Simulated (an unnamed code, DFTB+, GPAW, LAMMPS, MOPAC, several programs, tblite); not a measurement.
**What each method gives for RbBr (honeycomb monolayer)**

A free-standing honeycomb monolayer of RbBr, relaxed with r2SCAN in the unnamed code, was computed with several methods. In-plane lattice: a = 5.692 Å, b = 5.692 Å, γ = 120.0°; thickness between the outer nuclei 0.01 Å. Around Rb lie 3 Br at 3.29 Å; around Br lie 3 Rb at 3.29 Å. Computed, not measured; no magnetism was allowed, and whether the structure is a known phase isn't checked.

```xyz
2
Lattice="5.6916 0.0000 0.0000 -2.8458 4.9291 0.0000 0.0000 0.0000 24.6000" Properties=species:S:1:pos:R:3 pbc="T T F"
Rb    0.0000    3.2861    8.2041
Br    2.8458    1.6430    8.1959
```
The sheet repeats along a and b alone.

Gaps and times are for a single point on this cell. Times are rough, from shared hosts (Intel Xeon Platinum 8259CL CPU @ 2.50GHz), and each method has its own mesh and cell size. PM6 (MOPAC), PM7 (MOPAC), GFN2-xTB (tblite) treat a cluster of cells at its zone centre, which samples few k points: where these miss a band edge, the gap comes out too large for that reason alone. Gaps from k meshes are read at a limited set of points (mesh, symmetry points, PBE's band edges), so each method's own least gap may be somewhat smaller. Force fields have no electrons; where one was fitted to this phase, its volume and modulus reflect the fit. xTB and the PM methods were fitted mostly to molecules, and can miss a solid's gap by electronvolts. Minimal bases can be far off for gaps. d marks a direct gap, i an indirect one (no mark: not told apart), a dash a value that wasn't computed or didn't pass its checks.

```
                              method              kind  gap (eV)  atoms computed  processor time
                         PM7 (MOPAC)    semi-empirical      9.11               8               –
                 ffield.eim (LAMMPS)       force field         –               2               –
                         PM6 (MOPAC)    semi-empirical     10.37               8               –
                    GFN1-xTB (DFTB+)     tight binding    0.63 i               2               –
                   GFN2-xTB (tblite)     tight binding      5.23               8               –
light PBE (260 eV and a coarse mesh)  light plane-wave    4.22 d               2           3.4 s
                                 PBE         semilocal    4.21 d               2            11 s
              PBE/single zeta (GPAW)       small basis    3.38 i               2               –
                              r2SCAN         semilocal    5.02 d               2            36 s
```

Against r2SCAN (5.02 eV) and with closed or daggered gaps left aside, the nearest gap at the points sampled is that of GFN2-xTB (tblite) (+0.21 eV) and the farthest that of PM6 (MOPAC) (+5.35 eV). r2SCAN is only a yardstick of convenience: semilocal gaps usually lie below measured ones, which GLLB-SC and hybrids aim to mend.

Runs without a result: GFN1-xTB (tblite) (single point), GLLB-SC (GPAW) (single point).

Relaxed on its own, the cell leaves this structure with ffield.eim (LAMMPS), so no volume is listed.

The runs are scalar-relativistic, without spin-orbit coupling.
